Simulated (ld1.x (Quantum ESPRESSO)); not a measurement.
# Pseudopotential generation for francium: PAW, PBE

Do these settings give a usable potential? It is generated, then checked for transferability, scattering, ghosts and hardness.

The numbers are computed with ld1.x (Quantum ESPRESSO) 7.5 (PBE, scalar-relativistic, spin-unpolarised reference atom).

**1. Settings**

Typed settings, in words:

```
element                 : francium (Fr, Z = 87)
type                    : PAW
frozen core             : [Xe] 4f14 5d10
valence charge          : 9
reference configuration : 6s2 6p6 6d0 7s0.75 7p0.25
partial waves           : 6s (bound): rcut 3.05, rcutus 3.65 bohr; 7s (bound): rcut 3.05, rcutus 3.65 bohr; 6p (bound): rcut 2.95, rcutus 3.75 bohr; 7p (bound): rcut 2.95, rcutus 3.75 bohr; 6d (bound, empty): rcut 3.85, rcutus 5.80 bohr; 6d channel at 1.25 Ry: rcut 3.85, rcutus 5.80 bohr; 5f channel at 0.3 Ry: rcut 3.70, rcutus 4.90 bohr; 5f channel at 2.3 Ry: rcut 3.70, rcutus 4.90 bohr
local potential         : all-electron potential smoothed inside 4.40 bohr (lloc = -2)
core correction         : Bessel-smoothed model core, default radius (core density twice the valence density)
augmentation charge     : BESSEL, radius 3.30 bohr
```

An earlier all-electron run gives the scale for the radii.

All-electron outer shells of the reference configuration (PBE, scalar-relativistic, ld1.x):

```tsv
shell	level (eV)	outermost node (bohr)	outermost maximum (bohr)
5p	-143.93	0.44	0.79
5d	-58.01	0.47	0.90
6s	-28.85	0.88	1.58
6p	-12.59	1.01	1.93
7s	-2.38	2.12	4.52
7p	-0.80	2.80	7.09
6d	-0.44	1.29	4.36
```

**2. Generating the potential**

Fr.in reads:

```
 &input
   title='Fr', zed=87., rel=1, dft='PBE', iswitch=3,
   config='[Rn] 5f-2 6d0 7s0.75 7p0.25',
   nld=4, rlderiv=6.30, eminld=-4.0, emaxld=5.0, deld=0.02
 /
 &inputp
   pseudotype=3, lpaw=.true., tm=.true., lloc=-2, rcloc=4.40,
   nlcc=.true., new_core_ps=.true.,
   which_augfun='BESSEL', rmatch_augfun=3.30,
   file_pseudopw='Fr.UPF', file_wfcaegen='ae.wfc', file_wfcncgen='nc.wfc', file_beta='beta', file_chi='chi', file_wfcusgen='us.wfc'
 /
8
6S  1  0   2.00   0.00  3.05  3.65  0.0
7S  2  0   0.75   0.00  3.05  3.65  0.0
6P  2  1   6.00   0.00  2.95  3.75  0.0
7P  3  1   0.25   0.00  2.95  3.75  0.0
6D  3  2   0.00   0.00  3.85  5.80  0.0
6D  3  2   0.00   1.25  3.85  5.80  0.0
5F  4  3  -2.00   0.30  3.70  4.90  0.0
5F  4  3  -2.00   2.30  3.70  4.90  0.0
 &test
   configts(1)='6s2 6p6 6d0 7s0.75 7p0.25'
 /
```

Command:

```
$ ld1.x < Fr.in > Fr.out
```

Output in Fr.out (without the banner and most projector matrices):

```text
     Program LD1 v.7.5
     --------------------------- All-electron run ----------------------------

     Fr
     scalar relativistic calculation

     atomic number is 87.00
     dft =PBE   lsd =0 sic =0 latt =0  beta=0.20 tr2=1.0E-14
     Exchange-correlation= PBE
                           (   1   4   3   4   0   0   0)
     mesh =1287 r(mesh) = 100.39294 a.u. xmin = -7.00 dx = 0.01250
     1 Ry =  13.60569312 eV, c = 137.03599908

     n l     nl                  e(Ry)          e(Ha)          e(eV)
     1 0     1S 1( 2.00)     -7454.2844     -3727.1422   -101420.7057
     2 0     2S 1( 2.00)     -1363.6735      -681.8367    -18553.7228
     2 1     2P 1( 6.00)     -1152.1512      -576.0756    -15675.8152
     3 0     3S 1( 2.00)      -336.3990      -168.1995     -4576.9418
     3 1     3P 1( 6.00)      -276.8147      -138.4073     -3766.2556
     4 0     4S 1( 2.00)       -81.4118       -40.7059     -1107.6634
     4 1     4P 1( 6.00)       -61.9191       -30.9595      -842.4522
     3 2     3D 1(10.00)      -220.8003      -110.4001     -3004.1408
     5 0     5S 1( 2.00)       -16.3296        -8.1648      -222.1753
     5 1     5P 1( 6.00)       -10.5789        -5.2895      -143.9336
     4 2     4D 1(10.00)       -40.8477       -20.4238      -555.7611
     6 0     6S 1( 2.00)        -2.1201        -1.0600       -28.8450
     5 2     5D 1(10.00)        -4.2636        -2.1318       -58.0093
     4 3     4F 1(14.00)       -17.9752        -8.9876      -244.5647
     6 1     6P 1( 6.00)        -0.9251        -0.4625       -12.5860
     6 2     6D 1( 0.00)        -0.0322        -0.0161        -0.4386
     7 0     7S 1( 0.75)        -0.1751        -0.0875        -2.3823
     7 1     7P 1( 0.25)        -0.0586        -0.0293        -0.7975

     final scf error:  2.4E-15 reached in  26 iterations

     Etot =  -48517.179737 Ry,  -24258.589869 Ha, -660109.858700 eV

     Ekin =   55907.737145 Ry,   27953.868573 Ha,  760663.514800 eV
     Encl = -121917.222955 Ry,  -60958.611477 Ha,-1658768.321927 eV
     Eh   =   18348.033303 Ry,    9174.016651 Ha,  249637.710525 eV
     Exc  =    -855.727231 Ry,    -427.863615 Ha,  -11642.762098 eV

     normalization and overlap integrals

     s(1S/1S) =  1.000000  <r> =   0.0148  <r2> =    0.0003  r(max) =   0.0090
     s(2S/2S) =  1.000000  <r> =   0.0622  <r2> =    0.0046  r(max) =   0.0528
     s(2P/2P) =  1.000000  <r> =   0.0572  <r2> =    0.0040  r(max) =   0.0443
     s(3S/3S) =  1.000000  <r> =   0.1604  <r2> =    0.0295  r(max) =   0.1491
     s(3P/3P) =  1.000000  <r> =   0.1635  <r2> =    0.0310  r(max) =   0.1491
     s(4S/4S) =  1.000000  <r> =   0.3501  <r2> =    0.1382  r(max) =   0.3317
     s(4P/4P) =  1.000000  <r> =   0.3751  <r2> =    0.1597  r(max) =   0.3531
     s(3D/3D) =  1.000000  <r> =   0.1484  <r2> =    0.0258  r(max) =   0.1220
     s(5S/5S) =  1.000000  <r> =   0.7497  <r2> =    0.6284  r(max) =   0.7023
     s(5P/5P) =  1.000000  <r> =   0.8475  <r2> =    0.8070  r(max) =   0.7859
     s(4D/4D) =  1.000000  <r> =   0.3914  <r2> =    0.1764  r(max) =   0.3576
     s(6S/6S) =  1.000000  <r> =   1.7619  <r2> =    3.4815  r(max) =   1.5826
     s(5D/5D) =  1.000000  <r> =   1.0341  <r2> =    1.2213  r(max) =   0.9018
     s(4F/4F) =  1.000000  <r> =   0.3972  <r2> =    0.1863  r(max) =   0.3156
     s(6P/6P) =  1.000000  <r> =   2.2554  <r2> =    5.7754  r(max) =   1.9330
     s(6D/6D) =  1.000000  <r> =   7.0276  <r2> =   63.3625  r(max) =   4.3562
     s(7S/7S) =  1.000000  <r> =   5.4782  <r2> =   34.2883  r(max) =   4.5226
     s(7P/7P) =  1.000000  <r> =   8.5526  <r2> =   83.9191  r(max) =   7.0929

     ------------------------ End of All-electron run ------------------------

     --------------------- Generating PAW atomic setup --------------------

      Generating local potential from pseudized AE potential:
      Matching radius rcloc =   4.4000
      Enforcing V''(0)=0 (lloc=-2)

      Local pseudo, rcloc= 4.411 Estimated cut-off energy=     1.66 Ry

      Computing core charge for nlcc:

       r > 1.40 : true rho core
      Core charge pseudized with two Bessel functions
      Integrated core pseudo-charge :  22.74
      Wfc-us  6S rcutus= 3.611  Estimated cut-off energy=     4.50 Ry
      Wfc-us  7S rcutus= 3.611  Estimated cut-off energy=     9.14 Ry
      Wfc-us  6P rcutus= 3.797  Estimated cut-off energy=     5.98 Ry
      Wfc-us  7P rcutus= 3.797  Estimated cut-off energy=    11.14 Ry
      Wfc-us  6D rcutus= 5.807  Estimated cut-off energy=     3.32 Ry
      Wfc-us  6D rcutus= 5.807  Estimated cut-off energy=     4.50 Ry
      Wfc-us  5F rcutus= 4.875  Estimated cut-off energy=     6.27 Ry
      Wfc-us  5F rcutus= 4.875  Estimated cut-off energy=    11.02 Ry

     Required augmentation: BESSEL   radius:    3.300000
     Suggested rho cutoff for augmentation:  14.12 Ry

     Estimated PAW energy = -885.395513 Ryd

     The PAW screened D coefficients
    -1.93683    -0.25681     0.00000     0.00000     0.00000     0.00000
     0.00000     0.00000
    -0.25681    -0.57951     0.00000     0.00000     0.00000     0.00000
     0.00000     0.00000
     0.00000     0.00000    -1.05890    -0.25541     0.00000     0.00000
     0.00000     0.00000
     0.00000     0.00000    -0.25541    -0.23511     0.00000     0.00000
     0.00000     0.00000
     0.00000     0.00000     0.00000     0.00000    -0.04114     0.02053
     0.00000     0.00000
     0.00000     0.00000     0.00000     0.00000     0.02053     0.16880
     0.00000     0.00000
     0.00000     0.00000     0.00000     0.00000     0.00000     0.00000
    -0.01680     0.07054
     0.00000     0.00000     0.00000     0.00000     0.00000     0.00000
     0.07054     0.15237

     The PAW descreened D coefficients (US)
    -1.46674    -0.49413     0.00000     0.00000     0.00000     0.00000
     0.00000     0.00000
    -0.49413    -0.92830     0.00000     0.00000     0.00000     0.00000
     0.00000     0.00000
     0.00000     0.00000    -0.61885    -0.32358     0.00000     0.00000
     0.00000     0.00000
     0.00000     0.00000    -0.32358    -0.30745     0.00000     0.00000
     0.00000     0.00000
     0.00000     0.00000     0.00000     0.00000     0.18147     0.29356
     0.00000     0.00000
     0.00000     0.00000     0.00000     0.00000     0.29356     0.21575
     0.00000     0.00000
     0.00000     0.00000     0.00000     0.00000     0.00000     0.00000
     0.06799     0.12780
     0.00000     0.00000     0.00000     0.00000     0.00000     0.00000
     0.12780     0.17230

     ------------------- End of pseudopotential generation -------------------

     [... the all-electron block is printed once more ...]


     Computing logarithmic derivative in   6.29881
     Computing logarithmic derivative in   6.29881
     Computing the partial wave expansion
     R is outside the sphere for l=    0 j= 0.00
     R is outside the sphere for l=    0 j= 0.00
     R is outside the sphere for l=    1 j= 0.00
     R is outside the sphere for l=    1 j= 0.00
     R is outside the sphere for l=    2 j= 0.00
     R is outside the sphere for l=    2 j= 0.00
     R is outside the sphere for l=    3 j= 0.00
     R is outside the sphere for l=    3 j= 0.00

     ---------------------- Testing the pseudopotential ----------------------

     Fr
     scalar relativistic calculation

     atomic number is 87.00   valence charge is  9.00
     dft = SLA  PW   PBX  PBC   lsd =0 sic =0 latt =0  beta=0.20 tr2=1.0E-14
     mesh =1287 r(mesh) = 100.39294 xmin = -7.00 dx = 0.01250

     n l     nl             e AE (Ry)        e PS (Ry)    De AE-PS (Ry)
     1 0     6S   1( 2.00)       -2.12007       -2.12006       -0.00001
     2 1     6P   1( 6.00)       -0.92506       -0.92505       -0.00001
     3 2     6D   1( 0.00)       -0.03224       -0.03224       -0.00000
     2 0     7S   1( 0.75)       -0.17509       -0.17509       -0.00000
     3 1     7P   1( 0.25)       -0.05861       -0.05861       -0.00000

     eps = 1.8E-17  iter =  6

     Etot =  -48517.179737 Ry,  -24258.589869 Ha, -660109.858700 eV
     Etotps =  -885.395512 Ry,    -442.697756 Ha,  -12046.419635 eV

     Ekin =      85.609457 Ry,      42.804728 Ha,    1164.775995 eV
     Encl =    -145.550206 Ry,     -72.775103 Ha,   -1980.311438 eV
     Ehrt =      30.272487 Ry,      15.136244 Ha,     411.878175 eV
     Ecxc =    -855.727250 Ry,    -427.863625 Ha,  -11642.762367 eV
     (Ecc =     -50.979221 Ry,     -25.489611 Ha,    -693.607638 eV)

     ---------------------- End of pseudopotential test ----------------------
```

Wall time 2.6 s (1 thread of Neoverse-N1, shared host). This counts the later configuration tests of the new file too.

Partial waves on a coarse radial grid (AE all-electron, PS pseudo):

```
r (bohr)    6d AE   6d PS    7p AE    7p PS
   0.290   0.0743  0.0005  -0.0531  -0.0299
   0.580  -0.0717  0.0035   0.0693  -0.1088
   0.870  -0.1191  0.0115   0.0427  -0.2092
   1.160  -0.0441  0.0261  -0.0580  -0.2966
   1.450   0.0575  0.0479  -0.1246  -0.3425
   1.740   0.1471  0.0767  -0.1425  -0.3337
   2.030   0.2162  0.1114  -0.1243  -0.2755
   2.320   0.2660  0.1500  -0.0847  -0.1863
   2.610   0.3003  0.1902  -0.0348  -0.0895
   2.900   0.3232  0.2293   0.0184  -0.0030
   3.190   0.3380  0.2651   0.0706   0.0657
   3.480   0.3471  0.2955   0.1195   0.1192
   3.770   0.3524  0.3194   0.1641   0.1641
   4.060   0.3550  0.3364   0.2040   0.2040
   4.350   0.3557  0.3469   0.2391   0.2391
   4.640   0.3550  0.3519   0.2696   0.2696
   4.930   0.3534  0.3528   0.2957   0.2957
   5.220   0.3510  0.3511   0.3178   0.3178
   5.510   0.3479  0.3480   0.3360   0.3360
   5.800   0.3441  0.3441   0.3506   0.3506
   6.090   0.3396  0.3396   0.3617   0.3617
   6.380   0.3343  0.3343   0.3695   0.3695
   6.670   0.3283  0.3283   0.3743   0.3743
   6.960   0.3216  0.3216   0.3763   0.3763
   7.250   0.3144  0.3144   0.3759   0.3759
   7.540   0.3067  0.3067   0.3734   0.3734
```

**3. Transferability test**

Fr.test.in reads:

```
 &input
   title='Fr', zed=87., rel=1, dft='PBE', iswitch=2,
   config='[Rn] 5f-2 6d0 7s0.75 7p0.25'
 /
 &test
   file_pseudo='Fr.UPF', nconf=8,
   configts(1)='6s2 6p6 6d0 7s0.75 7p0.25',
   configts(2)='6s2 6p6 6d0 7s1 7p0',
   configts(3)='6s2 6p6 6d0 7s0 7p0',
   configts(4)='6s2 6p6 6d0 7s0.5 7p0',
   configts(5)='6s2 6p6 6d0.5 7s0.5 7p0',
   configts(6)='6s1 6p6 6d0 7s1 7p0',
   configts(7)='6s2 6p5 6d0 7s1 7p0',
   configts(8)='6s2 6p6 6d1 7s0 7p0'
 /
```

Command:

```
$ ld1.x < Fr.test.in > Fr.test.out
```

Fr.test.out, the pseudopotential blocks, each with the warnings that came before it:

```text
     ---------------------- Testing the pseudopotential ----------------------

     Fr
     scalar relativistic calculation

     atomic number is 87.00   valence charge is  9.00
     dft =SLA  PW   PBX  PBC   lsd =0 sic =0 latt =0  beta=0.20 tr2=1.0E-14
     mesh =1287 r(mesh) = 100.39294 xmin = -7.00 dx = 0.01250

     n l     nl             e AE (Ry)        e PS (Ry)    De AE-PS (Ry)
     1 0     6S   1( 2.00)       -2.12007       -2.12006       -0.00001
     2 1     6P   1( 6.00)       -0.92506       -0.92505       -0.00001
     3 2     6D   1( 0.00)       -0.03224       -0.03224       -0.00000
     2 0     7S   1( 0.75)       -0.17509       -0.17509       -0.00000
     3 1     7P   1( 0.25)       -0.05861       -0.05861       -0.00000

     eps = 1.8E-17  iter =  6

     Etot =  -48517.179737 Ry,  -24258.589869 Ha, -660109.858699 eV
     Etotps =  -885.395512 Ry,    -442.697756 Ha,  -12046.419635 eV

     Ekin =      85.609457 Ry,      42.804728 Ha,    1164.775995 eV
     Encl =    -145.550206 Ry,     -72.775103 Ha,   -1980.311438 eV
     Ehrt =      30.272487 Ry,      15.136244 Ha,     411.878175 eV
     Ecxc =    -855.727250 Ry,    -427.863625 Ha,  -11642.762367 eV
     (Ecc =     -50.979221 Ry,     -25.489611 Ha,    -693.607638 eV)

     ---------------------- End of pseudopotential test ----------------------

     ---------------------- Testing the pseudopotential ----------------------

     Fr
     scalar relativistic calculation

     atomic number is 87.00   valence charge is  9.00
     dft =SLA  PW   PBX  PBC   lsd =0 sic =0 latt =0  beta=0.20 tr2=1.0E-14
     mesh =1287 r(mesh) = 100.39294 xmin = -7.00 dx = 0.01250

     n l     nl             e AE (Ry)        e PS (Ry)    De AE-PS (Ry)
     1 0     6S   1( 2.00)       -2.09143       -2.09173        0.00031
     2 1     6P   1( 6.00)       -0.89723       -0.89706       -0.00018
     3 2     6D   1( 0.00)       -0.01618       -0.01597       -0.00021
     2 0     7S   1( 1.00)       -0.15944       -0.15973        0.00029
     3 1     7P   1( 0.00)       -0.04450       -0.04432       -0.00019

     eps = 6.2E-15  iter = 11

     Etot =  -48517.208602 Ry,  -24258.604301 Ha, -660110.251427 eV
     Etotps =  -885.424435 Ry,    -442.712217 Ha,  -12046.813140 eV
     dEtot_ae =      -0.028865 Ry
     dEtot_ps =      -0.028922 Ry,   Delta E=       0.000057 Ry

     Ekin =      85.621044 Ry,      42.810522 Ha,    1164.933648 eV
     Encl =    -145.820347 Ry,     -72.910174 Ha,   -1983.986898 eV
     Ehrt =      30.519421 Ry,      15.259711 Ha,     415.237881 eV
     Ecxc =    -855.744552 Ry,    -427.872276 Ha,  -11642.997771 eV
     (Ecc =     -50.979221 Ry,     -25.489611 Ha,    -693.607638 eV)

     ---------------------- End of pseudopotential test ----------------------

     Warning: n=1, l=0 expected 0 nodes, found 1
     Warning: n=2, l=1 expected 0 nodes, found 1
     ---------------------- Testing the pseudopotential ----------------------

     Fr
     scalar relativistic calculation

     atomic number is 87.00   valence charge is  9.00
     dft =SLA  PW   PBX  PBC   lsd =0 sic =0 latt =0  beta=0.20 tr2=1.0E-14
     mesh =1287 r(mesh) = 100.39294 xmin = -7.00 dx = 0.01250

     n l     nl             e AE (Ry)        e PS (Ry)    De AE-PS (Ry)
     1 0     6S   1( 2.00)       -2.47981       -2.47782       -0.00199
     2 1     6P   1( 6.00)       -1.27992       -1.27911       -0.00081
     3 2     6D   1( 0.00)       -0.29858       -0.29732       -0.00126
     2 0     7S   1( 0.00)       -0.43689       -0.43627       -0.00062
     3 1     7P   1( 0.00)       -0.24530       -0.24557        0.00026

     eps = 2.9E-15  iter = 24

     Etot =  -48516.911994 Ry,  -24258.455997 Ha, -660106.215868 eV
     Etotps =  -885.128102 Ry,    -442.564051 Ha,  -12042.781332 eV
     dEtot_ae =       0.267743 Ry
     dEtot_ps =       0.267410 Ry,   Delta E=       0.000333 Ry

     Ekin =      85.404719 Ry,      42.702360 Ha,    1161.990400 eV
     Encl =    -142.239330 Ry,     -71.119665 Ha,   -1935.264673 eV
     Ehrt =      27.259784 Ry,      13.629892 Ha,     370.888259 eV
     Ecxc =    -855.553276 Ry,    -427.776638 Ha,  -11640.395319 eV
     (Ecc =     -50.979221 Ry,     -25.489611 Ha,    -693.607638 eV)

     ---------------------- End of pseudopotential test ----------------------
```

5 tests gave no usable energy difference (6s2 6p6 6d0 7s0.5 7p0; 6s2 6p6 6d0.5 7s0.5 7p0; 6s1 6p6 6d0 7s1 7p0; 6s2 6p5 6d0 7s1 7p0; others); the test run stopped with "negative rho".

Excitation and ionisation energies from 6s2 6p6 6d0 7s0.75 7p0.25, with the error of the potential. A star marks tests that logged a warning.

| valence configuration | charge | ΔE all-electron (eV) | error AE − PS (meV) |
| --- | --- | --- | --- |
| 6s2 6p6 6d0 7s1 7p0 | 0 | -0.393 | +0.8 |
| 6s2 6p6 6d0 7s0 7p0 * | +1 | 3.643 | +4.5 |

**4. Does it scatter like the atom?**

Taken from the files of the generation run. The phase is arctan(r·u′/u) with u = r·R, unwrapped, with energies in Ry. A pole is an energy at which the radial function vanishes at the test radius. The pseudo phase is shifted by a multiple of π to meet the all-electron one at the reference energy. Levels narrower than the energy grid can be missing from the poles. The last column is the largest difference on the grid between −1 and +1 Ry.

| channel | radius (bohr) | reference (Ry) | poles AE | poles PS | window around the reference with phases within 0.05 rad (Ry) | largest difference near zero (rad) |
| --- | --- | --- | --- | --- | --- | --- |
| s | 6.30 | -0.18 | -2.13, 0.02, 1.40, 3.53 | -2.13, 0.02, 1.40, 3.37 | below 2.1 | 0.003 |
| p | 6.30 | -0.06 | -0.93, 0.41, 1.97, 4.22 | -0.93, 0.41, 1.93, 4.02 | below 1.0 | 0.002 |
| d | 6.30 | -0.03 | 0.12, 1.15, 2.92 | 0.12, 1.15, 3.30 | below 0.4 | 0.322 |
| f | 6.30 | 0.30 | 0.49, 1.13, 2.48, 4.43 | 0.54, 1.95, 2.54 | below 0.5 | 2.460 |

Phases (rad) along the scan:

```
E (Ry)     f AE     f PS     d AE     d PS
 -4.00    1.493    1.493    1.491    1.491
 -3.52    1.488    1.488    1.486    1.486
 -3.04    1.482    1.482    1.479    1.479
 -2.56    1.474    1.474    1.471    1.471
 -2.08    1.464    1.464    1.460    1.460
 -1.60    1.450    1.450    1.444    1.444
 -1.12    1.429    1.430    1.418    1.418
 -0.64    1.392    1.393    1.365    1.366
 -0.16    1.294    1.298    1.065    1.068
  0.32   -0.781   -0.779   -1.880   -1.847
  0.80   -4.286   -1.826   -4.529   -4.511
  1.28   -4.781   -4.316   -4.752   -4.752
  1.76   -6.908   -4.647   -5.035   -4.971
  2.24   -7.800   -7.798   -7.667   -7.472
  2.72   -7.901   -7.874   -7.825   -7.769
  3.20   -8.143   -7.922   -7.893   -7.842
  3.68  -10.832   -7.998   -8.009   -7.911
  4.16  -10.963   -8.323  -10.527  -10.180
  4.64  -11.017  -10.643  -10.918  -10.950
```

**5. Cutoff and ghost test in a Bessel basis**

A separate test, outside the generator: the pseudo-atom's Hamiltonian at the reference potential is diagonalised in spherical Bessel functions j_l(qr) that vanish at 20 bohr, with q² up to the cutoff.

All-electron valence levels (Ry): 6s -2.1201, 7s -0.1751, 6p -0.9251, 7p -0.0586, 6d -0.0322. The lowest levels of each channel (Ry) by cutoff; the last column sums, over occupied levels, occupation times the distance from the level at 400 Ry. A positive value at high cutoff is not a bound level.

| cutoff (Ry) | s #1 | s #2 | p #1 | p #2 | d #1 | f #1 | Σ f·Δε (mRy) |
| --- | --- | --- | --- | --- | --- | --- | --- |
| 6 | -2.1198 | -0.1683 | -0.9249 | -0.0537 | -0.0314 | 0.0630 | 7.5 |
| 8 | -2.1200 | -0.1749 | -0.9249 | -0.0569 | -0.0314 | 0.0630 | 1.2 |
| 10 | -2.1200 | -0.1749 | -0.9250 | -0.0576 | -0.0314 | 0.0630 | 0.4 |
| 12 | -2.1201 | -0.1750 | -0.9250 | -0.0576 | -0.0314 | 0.0630 | 0.2 |
| 15 | -2.1201 | -0.1751 | -0.9251 | -0.0576 | -0.0314 | 0.0630 | 0.1 |
| 400 | -2.1201 | -0.1751 | -0.9251 | -0.0577 | -0.0314 | 0.0630 | 0.0 |

The sum stays within 10 mRy from 6 Ry or less and within 1 mRy from 10 Ry. The sum leaves out empty levels, which can need more. Ghost test: no level below the all-electron spectrum of its channel (s, p, d, f tested).

**6. What came out**

| quantity | value |
| --- | --- |
| cutoffs for 10 and 1 mRy, occupied levels | 6 Ry or less and 10 Ry |
| bound ghosts | none found |
| largest test error (AE − PS) | +4.5 meV, for 6s2 6p6 6d0 7s0 7p0 (this test logged a warning) (5 tests unsolved) |
| largest phase difference near zero energy, channels read | 2.460 rad |
| lowest eigenvalue of the overlap (Bessel basis) | 0.076 (p) |

What this shows: By total energies transferability is very good where solved: the largest error is 4.5 meV on 3.6 eV, for 6s2 6p6 6d0 7s0 7p0. The test run broke off, so later configurations gave nothing; the verdict rests on few tests. It counts as soft on the atom at that tolerance, with 6 Ry or less needed at the looser tolerance. No bound ghost shows below the valence levels. Near zero energy the largest phase difference among the channels read is 2.46 rad, in the f channel. All of this concerns the isolated atom, not yet a solid.
